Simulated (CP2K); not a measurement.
**Cu2 (SMILES [Cu][Cu]) at PM6**

Aim: the energy change on altering one bond length of Cu2 at PM6, from 2 runs. 

The results are computed with CP2K 2026.2.

5 further runs of the same task are left out: 2 that didn't finish, 3 set aside as unsound or not needed.

### 1 The molecule

Cu2 has 2 atoms, charge 0, and is taken as a singlet. SMILES: `[Cu][Cu]`. The bond length is the measured one.

Bond lengths: Cu1–Cu2 2.220 Å.

### 2 A single-point energy at PM6

The input, mol.inp:

```
&GLOBAL
   PROJECT_NAME mol
   RUN_TYPE ENERGY
   PRINT_LEVEL MEDIUM
&END GLOBAL

&FORCE_EVAL
   METHOD Quickstep
   &DFT
      ! Quickstep
      &QS
         METHOD PM6
         EPS_DEFAULT 1.0E-10
         &SE
            &COULOMB
               CUTOFF [angstrom] 50
               RC_RANGE [angstrom] 0
            &END COULOMB
            &EXCHANGE
               CUTOFF [angstrom] 50
               RC_RANGE [angstrom] 0
            &END EXCHANGE
         &END SE
      &END QS
      ! no periodic images
      &POISSON
         PERIODIC NONE
         POISSON_SOLVER ANALYTIC
      &END POISSON
      &SCF
         SCF_GUESS ATOMIC
         EPS_SCF 1.0E-07
         MAX_SCF 100
         ADDED_MOS 8
         &DIAGONALIZATION
            ALGORITHM STANDARD
         &END DIAGONALIZATION
         &MIXING
            METHOD DIRECT_P_MIXING
            ALPHA 0.4
         &END MIXING
         &SMEAR ON
            METHOD FERMI_DIRAC
            ELECTRONIC_TEMPERATURE [K] 300
         &END SMEAR
      &END SCF
      ! extra output
      &PRINT
         &MOMENTS
            PERIODIC F
            REFERENCE COM
            MAX_MOMENT 1
         &END MOMENTS
         &MO ON
            ENERGIES T
            OCCUPATION_NUMBERS T
            NDIGITS 6
            &EACH
               QS_SCF 0
            &END EACH
            ADD_LAST NUMERIC
         &END MO
         &HIRSHFELD OFF
         &END HIRSHFELD
      &END PRINT
   &END DFT
   ! atoms, cell and kinds
   &SUBSYS
      ! box in angstrom
      &CELL
         ABC 12 12 14.2
         PERIODIC NONE
      &END CELL
      &COORD
         Cu     0.000000     0.000000     0.000000
         Cu     0.000000     0.000000     2.219700
      &END COORD
      &TOPOLOGY
         &CENTER_COORDINATES
         &END CENTER_COORDINATES
      &END TOPOLOGY
   &END SUBSYS
&END FORCE_EVAL
```

Command:

```
OMP_NUM_THREADS=1 cp2k.psmp -i mol.inp > mol.out 2>&1
```

The program printed:

```text
CP2K| version string:                                       CP2K version 2026.2
[...]
 GLOBAL| Method name                                                        CP2K
[...]
 GLOBAL| Run type                                                         ENERGY
[...]
 *** WARNING in qs_environment.F:2210 :: More added MOs requested than     ***
 *** available. The full set of unoccupied MOs will be used. Use           ***
 *** 'ADDED_MOS -1' to always use all available MOs and to get rid of this ***
[...]
                             - Atoms:                                          2
[...]
                             - Spherical basis functions:                     18
[...]
 Number of electrons:                                                         22
[...]
     1 P_Mix/Diag. 0.40E+00    0.0     0.98684176       -47.5936579245 -4.76E+01
[...]
    10 DIIS/Diag.  0.42E-07    0.0     8.7751E-09       -48.3921815118 -1.69E-08
  *** SCF run converged in    10 steps ***
  Core-core repulsion energy [eV]:                            667.71358422015510
  Core Hamiltonian energy [eV]:                             -2410.64742445267211
  Two-electron integral energy [eV]:                          852.23122691939579
  Electronic energy [eV]:                                   -1984.53181099297421
  Electronic entropic energy:                                  -0.00000000000000
  Fermi energy:                                                 0.09875075034664
  Total energy [eV]:                                        -1316.81822677281912
  Atomic reference energy [eV]:                              1320.18951570374497
  Heat of formation [kcal/mol]:                                77.74377580639356
[...]
 SE_DIPOLE| Moment [Debye]         -0.00000000       0.00000000       0.00000000
 SE_DIPOLE| Derivative [a.u.]       0.00000000       0.00000000       0.00000000
 ENERGY| Total FORCE_EVAL ( QS ) energy [hartree]            -48.392181511766282
[...]
```

It took 1.4 s on 1 thread of Intel Xeon at 2.50GHz (Skylake/Cascade Lake), shared host; peak memory 0.19 GiB.

### 3 The distorted shape, same level

The input, run.inp:

```
&GLOBAL
  PROJECT_NAME run
  RUN_TYPE ENERGY
  PRINT_LEVEL MEDIUM
&END
&FORCE_EVAL
  METHOD QUICKSTEP
  &DFT
    CHARGE 0
    MULTIPLICITY 1
    &QS
      METHOD PM6
      EPS_DEFAULT 1.0E-10
      &SE
        &COULOMB
          CUTOFF [angstrom] 50
          RC_RANGE [angstrom] 0
        &END
        &EXCHANGE
          CUTOFF [angstrom] 50
          RC_RANGE [angstrom] 0
        &END
      &END
    &END
    &POISSON
      PERIODIC NONE
      POISSON_SOLVER ANALYTIC
    &END
    &SCF
      SCF_GUESS ATOMIC
      EPS_SCF 1.0E-07
      MAX_SCF 100
      ADDED_MOS 8
      &DIAGONALIZATION
        ALGORITHM STANDARD
      &END
      &MIXING
        METHOD DIRECT_P_MIXING
        ALPHA 0.4
      &END
      &SMEAR ON
        METHOD FERMI_DIRAC
        ELECTRONIC_TEMPERATURE [K] 300
      &END
    &END
    &PRINT
      &MOMENTS
        PERIODIC F
        REFERENCE COM
        MAX_MOMENT 1
      &END
      &MO ON
        ENERGIES T
        OCCUPATION_NUMBERS T
        NDIGITS 6
        &EACH
          QS_SCF 0
        &END
        ADD_LAST NUMERIC
      &END
      &HIRSHFELD OFF
      &END
    &END
  &END
  &SUBSYS
    &CELL
      ABC [angstrom] 12 12 16
      PERIODIC NONE
    &END
    &COORD
      Cu     0.000000     0.000000    -1.775800
      Cu     0.000000     0.000000     2.219700
    &END
    &TOPOLOGY
      &CENTER_COORDINATES
      &END
    &END
  &END
&END
```

Command:

```
OMP_NUM_THREADS=1 cp2k.psmp -i run.inp -o run.out
```

The program printed:

```text
CP2K| version string:                                       CP2K version 2026.2
[...]
 GLOBAL| Method name                                                        CP2K
[...]
 GLOBAL| Run type                                                         ENERGY
[...]
 *** WARNING in qs_environment.F:2210 :: More added MOs requested than     ***
 *** available. The full set of unoccupied MOs will be used. Use           ***
 *** 'ADDED_MOS -1' to always use all available MOs and to get rid of this ***
[...]
                             - Atoms:                                          2
[...]
                             - Spherical basis functions:                     18
[...]
 Number of electrons:                                                         22
[...]
     1 P_Mix/Diag. 0.40E+00    0.0     0.99970558       -47.6663854974 -4.77E+01
[...]
    11 DIIS/Diag.  0.22E-07    0.0     4.7473E-09       -48.1693537762 -1.90E-11
  *** SCF run converged in    11 steps ***
  Core-core repulsion energy [eV]:                            411.97658003095876
  Core Hamiltonian energy [eV]:                             -2403.90265518198294
  Two-electron integral energy [eV]:                         1362.34259885002098
  Electronic energy [eV]:                                   -1722.73135575697211
  Electronic entropic energy:                                  -0.00000000000000
  Fermi energy:                                                -0.06721691780300
  Total energy [eV]:                                        -1310.75477572601335
  Atomic reference energy [eV]:                              1320.18951570374497
  Heat of formation [kcal/mol]:                               217.57028977606038
[...]
 SE_DIPOLE| Moment [Debye]          0.00000000      -0.00000000      -0.00000000
 SE_DIPOLE| Derivative [a.u.]       0.00000000       0.00000000       0.00000000
 ENERGY| Total FORCE_EVAL ( QS ) energy [hartree]            -48.169353776184408
[...]
```

It took 1.6 s on 1 thread of Intel Xeon at 2.50GHz (Skylake/Cascade Lake), shared host; peak memory 0.19 GiB.

### 4 Results

Level: PM6.

```
                                                           quantity           value
                                          first shape: total energy    -48.39218 Eh
                                         first shape: dipole moment          0.00 D
                                           first shape: HOMO energy        -9.38 eV
                                           first shape: LUMO energy         3.58 eV
                                         first shape: HOMO–LUMO gap        12.97 eV
                                     first shape: heat of formation   77.7 kcal/mol
                                      distorted shape: total energy    -48.16935 Eh
                                     distorted shape: dipole moment          0.00 D
                                       distorted shape: HOMO energy        -5.39 eV
                                       distorted shape: LUMO energy        -0.93 eV
                                     distorted shape: HOMO–LUMO gap         4.46 eV
                                 distorted shape: heat of formation  217.6 kcal/mol
energy change with the Cu1–Cu2 bond stretched from 2.220 to 3.995 Å        6.063 eV
```

**Reading.** One bond (distorted shape) is far stretched, which a spin-restricted single reference describes badly. With the Cu1–Cu2 bond stretched from 2.220 to 3.995 Å the energy rises by 6.06 eV (585 kJ/mol). The first shape isn't relaxed at this level, so the change isn't measured from a minimum. A restricted reference can't describe the breaking bond well at this length.
